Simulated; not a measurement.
# Ta4Cu: one candidate of a structure search

The task: take a trial cell of Ta4Cu to zero force and stress.

Computed with an electronic-structure code (DFT PBE, scalar-relativistic, plane waves, PAW, unless a step's input says otherwise).

**1. The structure to begin with**

Symmetry: Pm-3m, No. 221, cubic system. The conventional cell has a = 4.325 Å, b = 4.325 Å, c = 4.325 Å, α = 90.00°, β = 90.00°, γ = 90.00°. Ta (site symmetry 4/mmm) has 2 Ta at 2.16 Å as nearest neighbours. Around Ta (site symmetry m-3m) lie 6 Ta at 2.16 Å. Cu (site symmetry m-3m) has 12 Ta at 3.06 Å as nearest neighbours.

As a file:

```
Ta Cu
1.0
     4.32509    0.00000    0.00000
     0.00000    4.32509    0.00000
     0.00000    0.00000    4.32509
Ta Cu
4 1
Direct
  0.00000 0.50000 0.50000
  0.50000 0.00000 0.50000
  0.50000 0.50000 0.00000
  0.50000 0.50000 0.50000
  0.00000 0.00000 0.00000
```

Recipe of the guess: random cell by space group and Wyckoff sites (Pm-3m, No. 221). The dimensions are guesses.

**2. Probe: one point on a coarse mesh**

File input.yaml:

```yaml
crystal:
  lattice:
    - [4.32508842, 0.0, 0.0]
    - [0.0, 4.32508842, 0.0]
    - [0.0, 0.0, 4.32508842]
  atoms:
    - { symbol: Ta, position: [0.0, 0.5, 0.5] }
    - { symbol: Ta, position: [0.5, 0.0, 0.5] }
    - { symbol: Ta, position: [0.5, 0.5, 0.0] }
    - { symbol: Ta, position: [0.5, 0.5, 0.5] }
    - { symbol: Cu, position: [0.0, 0.0, 0.0] }
basis:
  ecutwfc: 420
kpoints:
  mp_grid: { grid: [4, 4, 4] }
hamiltonian:
  xc: pbe
scf:
  occupations: { method: gaussian, width: 0.1 }
  lower_state_search: "off"
output:
  forces: true
  stress: true
  eigenvalues: true
```

The run is started by

```console
$ dft run input.yaml --threads 1 --pin off --max-ram 2560MiB --backend cpu --events-out ev --progress --plain --runs-dir out
```

The log of the run, cut to the lines that bear on the results:

```text
[...]
SCF converged after 8 iterations
Free energy (F): -46338.967891 eV
[...]
E sigma→0 (E₀):  -46338.953367 eV
Entropy (-TS):   -0.029049 eV (-5.810 meV/atom)
Fermi energy:    19.173981 eV
[...]
--- Forces (eV/Å), atoms counted from 1 ---
  atom   1  Ta     0.00000000    -0.00000000     0.00000000
  atom   2  Ta     0.00000000    -0.00000000     0.00000000
  atom   3  Ta     0.00000000    -0.00000000     0.00000000
  atom   4  Ta     0.00000000    -0.00000000     0.00000000
  atom   5  Cu    -0.00000000     0.00000000     0.00000000
[...]
--- Stress (GPa, compression-positive) ---
       76.729926      -0.000000       0.000000
        0.000000      76.729926      -0.000000
       -0.000000       0.000000      76.729926
  P = ⅓ Tr σ = 76.7299 GPa (767.299 kbar)
--- Band table (eV; the first three rows and the last of 10) ---
[...]
```

It took 1.9 s on 1 thread of Arm Neoverse V2, shared host; peak memory 0.34 GiB.

The probe gives pressure 76.7 GPa, largest force 0.00 eV/Å, gap on this mesh none (metal). A cheap, loose relaxation comes first.

**3. Coarse relaxation**

Changes to input.yaml since step 2:

```diff
@@ -24 +24,6 @@
   eigenvalues: true
+relax:
+  adjacent_minimum: "off"
+  f_tol: 0.04
+  max_steps: 70
+  cell: { stress_tol: 0.4 }
```

The run is started by

```console
$ dft run input.yaml --threads 1 --pin off --max-ram 2560MiB --backend cpu --events-out ev --progress --plain --runs-dir out
```

The log of the run:

```text
Warning: RAYON_NUM_THREADS=1 ignored (pool sized by the plan → 1); use --threads N
Engine: dft, aarch64-unknown-linux-gnu
Pseudopotentials: kind: paw
Pseudopotential: Ta, paw, valence charge 13, recommended cutoff 420 eV (normal), Ta.paw
Pseudopotential: Cu, paw, valence charge 19, recommended cutoff 420 eV (normal), Cu.paw
Functional definition: PBE
  parameter kappa = 0.804
  parameter beta = 0.06672455060314922
  exchange = pbe_x(kappa = kappa, mu = beta*pi^2/3)
  correlation = pbe_c(beta = beta)
Crystal: 5 atoms, lattice volume = 80.907 Å³
Basis set: ecut = 420 eV, 1575 PW (Γ), exchange–correlation on 60×60×60 points (8 copies of the dense FFT grid, shifted against one another)
Bands: 43, of which v1, the nominal top of the filled ones, is band 36 counted from 1 (35 counted from 0)
Symmetry: 48 space group operations
Space group: Pm-3m (ITA 221), of the structure as read, at distance tolerance 4.3e-5 Å
k-points: 10 of 64
Non-local potential: Ta, projectors of the file, l = 0: 3, l = 1: 2, l = 2: 2, l = 3: 1
Non-local potential: Cu, projectors of the file, l = 0: 3, l = 1: 2, l = 2: 3, l = 3: 1
PAW form: soft (Blöchl's): semilocal exchange-correlation on the pseudo side does not see the compensation charge
PAW one-centre angular grid: Ta, 590 points (default); XC on 64 Gauss nodes
PAW one-centre angular grid: Cu, 590 points (default); XC on 64 Gauss nodes
Initial density: superposition of atomic densities (neutral atoms: chi_scale 0, normalization atom), corrected by the library's trained network
Initial wavefunctions: pseudopotential atomic-orbital guess
Functional: x = pbe(κ = 0.804, μ = 0.2195149727645171), c = pbe(β = 0.06672455060314922)
SCF iter   1: F=—  HF=-46339.097689 eV  |F-HF|=—  |Δ(HF+E_count)|=         —  Δρ=2.54e-2  dr2=5.18e-1  ethr=1.77e-3  ⟨swp⟩=5.3  Hψ=1501  notcnv=0
preconditioner: auto → Resta (q_TF=auto, 2.670 Å⁻¹)  ε∞=19.9  [insulator: Δε(μ)=0.121 eV  Ē_g=5.288 eV  σ=0.100 eV  W_gap=0.53  n_scr=26 (ndim 8)  ℏωp=23.0 eV  f_vac=0.000  D(μ)=4.95/eV (n_scr^D=56)  ε∞_Penn≈19.9]
SCF iter   2: F=—  HF=-46339.015210 eV  |F-HF|=—  |Δ(HF+E_count)|=   8.25e-2  Δρ=1.44e-2  dr2=1.82e-1  ethr=7.30e-4  ⟨swp⟩=1.7  Hψ=531  notcnv=0  defer=12
preconditioner: auto → Kerker (q_TF=auto, 2.670 Å⁻¹)  [metal: Δε(μ)=0.094 eV  Ē_g=5.356 eV  σ=0.100 eV  W_gap=0.45  n_scr=26 (ndim 8)  ℏωp=23.0 eV  f_vac=0.000  D(μ)=5.24/eV (n_scr^D=56)]
SCF iter   3: F=—  HF=-46338.969411 eV  |F-HF|=—  |Δ(HF+E_count)|=   4.58e-2  Δρ=3.01e-3  dr2=9.74e-3  ethr=2.57e-4  ⟨swp⟩=2.0  Hψ=600  notcnv=0  defer=12
SCF iter   4: F=—  HF=-46338.968005 eV  |F-HF|=—  |Δ(HF+E_count)|=   1.41e-3  Δρ=1.28e-3  dr2=8.32e-4  ethr=1.37e-5  ⟨swp⟩=2.0  Hψ=542  notcnv=0  defer=19
SCF iter   5: F=—  HF=-46338.967781 eV  |F-HF|=—  |Δ(HF+E_count)|=   2.24e-4  Δρ=2.75e-4  dr2=6.94e-5  ethr=1.17e-6  ⟨swp⟩=2.0  Hψ=784  notcnv=0  defer=23
SCF iter   6: F=—  HF=-46338.967891 eV  |F-HF|=—  |Δ(HF+E_count)|=   1.10e-4  Δρ=4.75e-5  dr2=2.24e-6  ethr=9.77e-8  ⟨swp⟩=2.0  Hψ=546  notcnv=0  defer=23
SCF iter   7: F=—  HF=-46338.967891 eV  |F-HF|=—  |Δ(HF+E_count)|=   2.94e-7  Δρ=1.57e-5  dr2=2.51e-7  ethr=3.16e-9  ⟨swp⟩=2.0  Hψ=538  notcnv=0  defer=23
SCF iter   8: F=-46338.967891 eV  HF=-46338.967891 eV  |F-HF|=7.95e-9  |Δ(HF+E_count)|=   2.18e-8  Δρ=2.22e-6  dr2=4.44e-9  ethr=1.41e-10  ⟨swp⟩=9.8  Hψ=1706  notcnv=0
SCF 1 converged in 8 iterations: F = -46338.967891 eV  dr2 = 4.44e-9
relax step   1: F+E_penalty+E_count = -46338.96789105 eV  Δ(F+E_penalty+E_count) = +0.000e0 eV  max|allowed force component| = 3.376e-29 eV/Å  Δτ_max = 0.0000 Å  P = +76.730 GPa  Ω = 80.907 Å³  (8 SCF iters, dr2 threshold 1.00e-7 eV, accepted)
Crystal: 5 atoms, lattice volume = 93.326 Å³
Basis set: ecut = 420 eV, 1839 PW (Γ), exchange–correlation on 60×60×60 points (8 copies of the dense FFT grid, shifted against one another)
Initial density: handed on by an earlier stage of this run
Initial wavefunctions: those handed on with the density
SCF iter   1: F=—  HF=-46343.889480 eV  |F-HF|=—  |Δ(HF+E_count)|=         —  Δρ=5.71e-2  dr2=4.61e0  ethr=3.10e-3  ⟨swp⟩=8.3  Hψ=1777  notcnv=0
preconditioner: auto → Kerker (q_TF=auto, 2.607 Å⁻¹)  [metal: Δε(μ)=0.066 eV  Ē_g=5.239 eV  σ=0.100 eV  W_gap=0.33  n_scr=26 (ndim 8)  ℏωp=21.4 eV  f_vac=0.000  D(μ)=5.12/eV (n_scr^D=56)]
SCF iter   2: F=—  HF=-46343.287757 eV  |F-HF|=—  |Δ(HF+E_count)|=   6.02e-1  Δρ=1.92e-2  dr2=8.01e-1  ethr=3.10e-3  ⟨swp⟩=2.9  Hψ=686  notcnv=0  defer=14
SCF iter   3: F=—  HF=-46343.076978 eV  |F-HF|=—  |Δ(HF+E_count)|=   2.11e-1  Δρ=1.33e-2  dr2=5.19e-1  ethr=1.13e-3  ⟨swp⟩=2.4  Hψ=679  notcnv=0  defer=22
SCF iter   4: F=—  HF=-46342.979349 eV  |F-HF|=—  |Δ(HF+E_count)|=   9.76e-2  Δρ=1.14e-2  dr2=7.37e-2  ethr=7.31e-4  ⟨swp⟩=2.7  Hψ=626  notcnv=0  defer=22
SCF iter   5: F=—  HF=-46342.988134 eV  |F-HF|=—  |Δ(HF+E_count)|=   8.79e-3  Δρ=1.14e-2  dr2=1.18e-1  ethr=1.04e-4  ⟨swp⟩=2.0  Hψ=669  notcnv=0  defer=22
SCF iter   6: F=—  HF=-46342.980527 eV  |F-HF|=—  |Δ(HF+E_count)|=   7.61e-3  Δρ=7.29e-3  dr2=4.76e-2  ethr=1.04e-4  ⟨swp⟩=1.1  Hψ=409  notcnv=0  defer=22
SCF iter   7: F=—  HF=-46342.975572 eV  |F-HF|=—  |Δ(HF+E_count)|=   4.96e-3  Δρ=2.58e-3  dr2=5.82e-3  ethr=6.70e-5  ⟨swp⟩=1.4  Hψ=420  notcnv=0  defer=22
SCF iter   8: F=—  HF=-46342.974863 eV  |F-HF|=—  |Δ(HF+E_count)|=   7.10e-4  Δρ=3.88e-4  dr2=1.38e-4  ethr=8.19e-6  ⟨swp⟩=1.8  Hψ=489  notcnv=0  defer=22
SCF iter   9: F=—  HF=-46342.974678 eV  |F-HF|=—  |Δ(HF+E_count)|=   1.84e-4  Δρ=2.39e-5  dr2=5.51e-7  ethr=1.94e-7  ⟨swp⟩=1.8  Hψ=559  notcnv=0  defer=22
SCF iter  10: F=-46342.974678 eV  HF=-46342.974678 eV  |F-HF|=1.97e-8  |Δ(HF+E_count)|=   1.04e-7  Δρ=6.53e-6  dr2=4.09e-8  ethr=7.04e-10  ⟨swp⟩=10.7  Hψ=2032  notcnv=0
SCF 2 converged in 10 iterations: F = -46342.974678 eV  dr2 = 4.09e-8
relax step   2: F+E_penalty+E_count = -46342.97467821 eV  Δ(F+E_penalty+E_count) = -4.007e0 eV  max|allowed force component| = 1.146e-29 eV/Å  Δτ_max = 0.0000 Å  P = +31.923 GPa  Ω = 93.326 Å³  energy of the carried Pulay correction = -7.140e-3 eV  (10 SCF iters, dr2 threshold 5.00e-7 eV, accepted)
Crystal: 5 atoms, lattice volume = 104.741 Å³
Basis set: ecut = 420 eV, 2103 PW (Γ), exchange–correlation on 60×60×60 points (8 copies of the dense FFT grid, shifted against one another)
SCF iter   1: F=—  HF=-46344.850571 eV  |F-HF|=—  |Δ(HF+E_count)|=         —  Δρ=4.09e-2  dr2=2.62e0  ethr=3.10e-3  ⟨swp⟩=9.1  Hψ=1850  notcnv=0
preconditioner: auto → Kerker (q_TF=auto, 2.557 Å⁻¹)  [metal: Δε(μ)=0.075 eV  Ē_g=4.513 eV  σ=0.100 eV  W_gap=0.39  n_scr=26 (ndim 8)  ℏωp=20.2 eV  f_vac=0.000  D(μ)=6.60/eV (n_scr^D=80)]
SCF iter   2: F=—  HF=-46344.533675 eV  |F-HF|=—  |Δ(HF+E_count)|=   3.17e-1  Δρ=1.19e-2  dr2=4.23e-1  ethr=3.10e-3  ⟨swp⟩=2.0  Hψ=655  notcnv=0  defer=12
preconditioner: auto → Resta (q_TF=auto, 2.557 Å⁻¹)  ε∞=24.0  [insulator: Δε(μ)=0.132 eV  Ē_g=4.209 eV  σ=0.100 eV  W_gap=0.56  n_scr=26 (ndim 8)  ℏωp=20.2 eV  f_vac=0.000  D(μ)=6.87/eV (n_scr^D=80)  ε∞_Penn≈24.0]
SCF iter   3: F=—  HF=-46344.423683 eV  |F-HF|=—  |Δ(HF+E_count)|=   1.10e-1  Δρ=8.43e-3  dr2=2.13e-1  ethr=5.96e-4  ⟨swp⟩=2.0  Hψ=683  notcnv=0  defer=13
SCF iter   4: F=—  HF=-46344.386774 eV  |F-HF|=—  |Δ(HF+E_count)|=   3.69e-2  Δρ=5.21e-3  dr2=1.68e-2  ethr=3.00e-4  ⟨swp⟩=2.0  Hψ=583  notcnv=0  defer=13
SCF iter   5: F=—  HF=-46344.388122 eV  |F-HF|=—  |Δ(HF+E_count)|=   1.35e-3  Δρ=4.38e-3  dr2=1.94e-2  ethr=2.36e-5  ⟨swp⟩=2.1  Hψ=618  notcnv=0  defer=19
SCF iter   6: F=—  HF=-46344.386717 eV  |F-HF|=—  |Δ(HF+E_count)|=   1.40e-3  Δρ=2.07e-3  dr2=4.42e-3  ethr=2.36e-5  ⟨swp⟩=1.3  Hψ=419  notcnv=0  defer=19
SCF iter   7: F=—  HF=-46344.386284 eV  |F-HF|=—  |Δ(HF+E_count)|=   4.33e-4  Δρ=5.24e-4  dr2=2.59e-4  ethr=6.22e-6  ⟨swp⟩=1.8  Hψ=460  notcnv=0  defer=19
SCF iter   8: F=—  HF=-46344.385901 eV  |F-HF|=—  |Δ(HF+E_count)|=   3.83e-4  Δρ=2.56e-5  dr2=5.08e-7  ethr=3.65e-7  ⟨swp⟩=2.0  Hψ=527  notcnv=0  defer=19
SCF iter   9: F=-46344.385901 eV  HF=-46344.385901 eV  |F-HF|=8.82e-8  |Δ(HF+E_count)|=   5.29e-8  Δρ=9.80e-6  dr2=1.22e-7  ethr=7.04e-10  ⟨swp⟩=10.4  Hψ=1921  notcnv=0
SCF 3 converged in 9 iterations: F = -46344.385901 eV  dr2 = 1.22e-7
relax step   3: F+E_penalty+E_count = -46344.38590051 eV  Δ(F+E_penalty+E_count) = -1.411e0 eV  max|allowed force component| = 7.231e-30 eV/Å  Δτ_max = 0.0000 Å  P = +10.117 GPa  Ω = 104.741 Å³  energy of the carried Pulay correction = -1.287e-2 eV  (9 SCF iters, dr2 threshold 5.00e-7 eV, accepted)
[... 13 lines left out ...]
relax step   4: F+E_penalty+E_count = -46344.62837570 eV  Δ(F+E_penalty+E_count) = -2.425e-1 eV  max|allowed force component| = 9.019e-30 eV/Å  Δτ_max = 0.0000 Å  P = +2.710 GPa  Ω = 111.034 Å³  energy of the carried Pulay correction = -1.574e-2 eV  (8 SCF iters, dr2 threshold 5.00e-7 eV, accepted)
[... 12 lines left out ...]
relax step   5: F+E_penalty+E_count = -46344.65037792 eV  Δ(F+E_penalty+E_count) = -2.200e-2 eV  max|allowed force component| = 2.064e-29 eV/Å  Δτ_max = 0.0000 Å  P = -0.160 GPa  Ω = 114.022 Å³  energy of the carried Pulay correction = -1.704e-2 eV  (7 SCF iters, dr2 threshold 5.00e-7 eV, accepted)
[... 12 lines left out ...]
relax step   6: F+E_penalty+E_count = -46344.70663655 eV  Δ(F+E_penalty+E_count) = -5.626e-2 eV  max|allowed force component| = 4.281e-29 eV/Å  Δτ_max = 0.0000 Å  P = +0.553 GPa  Ω = 114.022 Å³  stress off target by 5.53e-1 GPa  SCF on the basis re-selected at this cell (its energy is not comparable with the rows above)  (7 SCF iters)
[... 12 lines left out ...]
relax step   7: F+E_penalty+E_count = -46344.70758008 eV  Δ(F+E_penalty+E_count) = -9.435e-4 eV  max|allowed force component| = 1.178e-29 eV/Å  Δτ_max = 0.0000 Å  P = +0.041 GPa  Ω = 114.633 Å³  energy of the carried Pulay correction = -1.846e-4 eV  (6 SCF iters, dr2 threshold 5.00e-7 eV, accepted)
iter 1 solved again at ethr=1.24e-7 eV; its pass at ethr=3.10e-3 eV (dr2=8.79e-5 eV) is discarded
SCF iter   1: F=—  HF=-46344.707748 eV  |F-HF|=—  |Δ(HF+E_count)|=         —  Δρ=9.82e-6  dr2=7.14e-8  ethr=1.24e-7  ⟨swp⟩=3.3  Hψ=2646  notcnv=0
preconditioner: auto → Kerker (q_TF=auto, 2.519 Å⁻¹)  [metal: Δε(μ)=0.084 eV  Ē_g=3.766 eV  σ=0.100 eV  W_gap=0.43  n_scr=26 (ndim 8)  ℏωp=19.3 eV  f_vac=0.000  D(μ)=9.95/eV (n_scr^D=122)]
SCF iter   2: F=—  HF=-46344.707764 eV  |F-HF|=—  |Δ(HF+E_count)|=   1.58e-5  Δρ=9.55e-6  dr2=1.04e-7  ethr=1.01e-10  ⟨swp⟩=2.7  Hψ=838  notcnv=0
SCF iter   3: F=—  HF=-46344.707764 eV  |F-HF|=—  |Δ(HF+E_count)|=   2.36e-9  Δρ=3.57e-6  dr2=2.51e-8  ethr=1.01e-10  ⟨swp⟩=1.5  Hψ=435  notcnv=0
SCF iter   4: F=—  HF=-46344.707764 eV  |F-HF|=—  |Δ(HF+E_count)|=   3.70e-9  Δρ=2.32e-6  dr2=6.64e-9  ethr=3.53e-11  ⟨swp⟩=2.0  Hψ=531  notcnv=0
iter 5 did not close the SCF: its close was put off for the readings that it lacked (scf_convergence_deferred on its scf_iter line)
SCF iter   5: F=-46344.707764 eV  HF=-46344.707764 eV  |F-HF|=2.76e-10  |Δ(HF+E_count)|=  7.49e-10  Δρ=5.68e-7  dr2=6.82e-10  ethr=9.35e-12  ⟨swp⟩=2.0  Hψ=494  notcnv=0
SCF iter   6: F=-46344.707764 eV  HF=-46344.707764 eV  |F-HF|=7.28e-12  |Δ(HF+E_count)|=  2.18e-11  Δρ=1.14e-7  dr2=2.09e-11  ethr=1.00e-12  ⟨swp⟩=2.5  Hψ=1363  notcnv=0
SCF 8 converged in 6 iterations: F = -46344.707764 eV  dr2 = 2.09e-11
relax step   8: F+E_penalty+E_count = -46344.70776375 eV  Δ(F+E_penalty+E_count) = -1.837e-4 eV  max|allowed force component| = 1.115e-29 eV/Å  Δτ_max = 0.0000 Å  P = +0.040 GPa  Ω = 114.633 Å³  stress off target by 4.02e-2 GPa  SCF on the basis re-selected at this cell (its energy is not comparable with the rows above)  (6 SCF iters)
basis re-selected at this cell: Δ(F+E_penalty+E_count) = -1.837e-4 eV, ΔP = -0.001 GPa vs the last step (what re-selecting the basis moved, of the pressure what is left beyond the Pulay correction that the steps carried, after the strain that the cell walked since its last selection, with what the two solves' SCF thresholds leave and, on support functions, any second-order correction that the steps lacked; it is no measure of the basis error at this ecutwfc). This SCF's stress stands 4.02e-2 GPa from its target on what of the cell is left free (relax.cell.stress_tol is 4.00e-1 GPa) and its largest allowed force component is 1.11e-29 eV/Å (relax.f_tol is 4.00e-2 eV/Å): within both
SCF converged after 6 iterations
Free energy (F): -46344.707764 eV
Harris-Foulkes:  -46344.707764 eV  (|F-HF|=7.28e-12)
Internal energy: -46344.657985 eV  (E = F + TS)
E sigma→0 (E₀):  -46344.682875 eV
Entropy (-TS):   -0.049778 eV (-9.956 meV/atom)
Fermi energy:    12.593284 eV
--- Per-component energies (eV) ---
  E_band       = -1173.883040
  E_kinetic    = 1758.180336
  E_local      = -8656.346992  (includes V_loc(G=0)·N_el)
  E_nonlocal   = 464.578765
  E_hartree    = 3549.647034
  E_xc         = -954.535194
  E_vxc        = -919.884627  (∫ρ·V_xc dr)
  E_paw        = -35259.053368  (= ΣΔE_a)
  E_vpaw       = -919.705448  (= ΣTr[D̂ρ^β])
  E_aug_tail   = 0.000925  (compensation charges beyond the density's cutoff)
  E_ewald      = -7247.129492
  E_smearing   = -0.049778  (= −TS)
  E_closure    = 0.000000  (closes the sum)
  Σ components = -46344.707764   (vs F -46344.707764, Δ=0.00e0)
--- Forces (eV/Å), atoms counted from 1 ---
  atom   1  Ta    -0.00000000     0.00000000     0.00000000
  atom   2  Ta     0.00000000    -0.00000000    -0.00000000
  atom   3  Ta    -0.00000000     0.00000000     0.00000000
  atom   4  Ta    -0.00000000    -0.00000000     0.00000000
  atom   5  Cu     0.00000000     0.00000000     0.00000000
  max |Σ_I F_I| component: 2.84e-29 eV/Å
--- Stress (GPa, compression-positive) ---
        0.040247       0.000000       0.000000
        0.000000       0.040247       0.000000
        0.000000       0.000000       0.040247
  P = ⅓ Tr σ = 0.0402 GPa (0.402 kbar)
--- Band table (eV; the first three rows and the last of 10) ---
  k-point 0: bands = ["-99.0407", "-56.4276", "-56.4276", "-56.4276", "-55.5777", "-55.5198", "-55.5198", "-53.8544", "-23.0599", "-23.0599", "-23.0599", "-22.0019", "-22.0019", "-22.0019", "-21.9949", "-21.9949", "-21.9949", "-19.7230", "-19.7230", "-19.7230", "5.9146", "8.5857", "8.5857", "8.5857", "9.0666", "9.0666", "9.6080", "10.3433", "10.3433", "10.8277", "10.8277", "10.8277", "12.0215", "12.0215", "13.9070", "13.9070", "13.9070", "14.2269", "14.2269", "14.2269", "15.9590", "15.9590", "15.9590"]
  k-point 1: bands = ["-99.0407", "-56.4276", "-56.4276", "-56.4276", "-55.5687", "-55.5216", "-55.5198", "-53.8631", "-23.0503", "-23.0503", "-22.7225", "-22.0081", "-22.0081", "-22.0026", "-22.0013", "-21.9977", "-21.9977", "-20.1769", "-19.7284", "-19.7284", "6.4229", "8.6638", "9.0144", "9.0144", "9.1444", "9.1618", "10.2960", "10.4712", "10.6014", "10.7700", "10.8339", "10.8339", "11.4954", "12.2394", "13.0020", "13.0020", "13.3461", "14.0349", "14.1900", "14.1900", "15.1722", "15.9605", "16.4905"]
  k-point 2: bands = ["-99.0407", "-56.4276", "-56.4276", "-56.4276", "-55.5588", "-55.5243", "-55.5198", "-53.8719", "-23.0404", "-23.0404", "-22.1261", "-22.0904", "-22.0166", "-22.0166", "-22.0033", "-21.9983", "-21.9983", "-20.8040", "-19.7337", "-19.7337", "7.1563", "8.6027", "8.7494", "9.2484", "9.6491", "9.6491", "10.6114", "10.6121", "10.7033", "10.7337", "10.7337", "10.9089", "12.2640", "12.4690", "12.4690", "12.7996", "13.5562", "13.5562", "13.7415", "13.8574", "13.9498", "15.6035", "15.9620"]
  k-point 9: bands = ["-99.0407", "-56.4276", "-56.4276", "-56.4276", "-55.5243", "-55.5243", "-55.5243", "-53.9083", "-22.2023", "-22.0879", "-22.0879", "-22.0879", "-22.0871", "-22.0871", "-21.9469", "-21.9469", "-21.9469", "-20.8804", "-20.8804", "-20.8804", "9.6145", "9.6145", "9.6145", "9.6349", "10.8640", "10.8640", "11.1990", "11.1990", "11.1990", "11.2374", "11.2374", "11.2374", "12.1112", "12.5717", "12.5717", "12.5717", "14.1351", "14.1351", "14.1351", "14.3944", "14.3944", "14.8178", "14.8178"]
--- Relaxed structure (6 steps of the walk, 6 accepted, 2 SCFs on fresh bases) ---
  F+E_penalty+E_count = -46344.70776375 eV   max|allowed force component| = 1.115e-29 eV/Å   (the final SCF, on the basis selected at the relaxed cell)
  cell:  # Å, volume = 114.6329 Å³
    - [4.857764797460522, 5.8399813209492116e-33, 1.1555579666323415e-33]
    - [6.353562639452475e-33, 4.857764797460523, 3.851859888774472e-34]
    - [1.6691392851356043e-33, 3.851859888774472e-34, 4.857764797460522]
  atoms:
    - { symbol: Ta, position: [3.933418123132332e-35, 0.5, 0.5] }
    - { symbol: Ta, position: [0.5, 4.844296641913594e-36, 0.5] }
    - { symbol: Ta, position: [0.5, 0.5, 5.566157721429214e-36] }
    - { symbol: Ta, position: [0.5, 0.5, 0.5] }
    - { symbol: Cu, position: [1.7069550345760994e-35, 3.5542236283818743e-36, 1.8553859071440792e-36] }
```

It took 20 s on 1 thread of Arm Neoverse V2, shared host; peak memory 0.39 GiB.

Step by step:

```
step  energy from step 1 (eV/cell)  largest force component (eV/Å)  pressure (GPa)  volume (Å³)
   1                        0.0000                          0.0000           76.73        80.91
   2                       -4.0068                          0.0000           31.92        93.33
   3                       -5.4180                          0.0000           10.12       104.74
   4                       -5.6605                          0.0000            2.71       111.03
   5                       -5.6825                          0.0000           -0.16       114.02
   6                       -5.7387                          0.0000            0.55       114.02
   7                       -5.7397                          0.0000            0.04       114.63
   8                       -5.7399                          0.0000            0.04       114.63
```

Step 1 is the start. Steps 6, 8 each repeat the geometry before them on a plane-wave basis chosen anew, so the energy can jump there without any move.

|  | before | after | change |
| --- | --- | --- | --- |
| a (Å) | 4.325 | 4.858 | +12.3 % |
| b (Å) | 4.325 | 4.858 | +12.3 % |
| c (Å) | 4.325 | 4.858 | +12.3 % |
| volume (Å³/atom) | 16.18 | 22.93 | +41.7 % |
| shortest distance (Å) | 2.163 | 2.429 | +12.3 % |
| space group (0.01 Å) | Pm-3m | Pm-3m | same |

Forces and stress were held to the start's 48 operations: a distortion of lower symmetry was not tested.

[end of part 1 of 2]
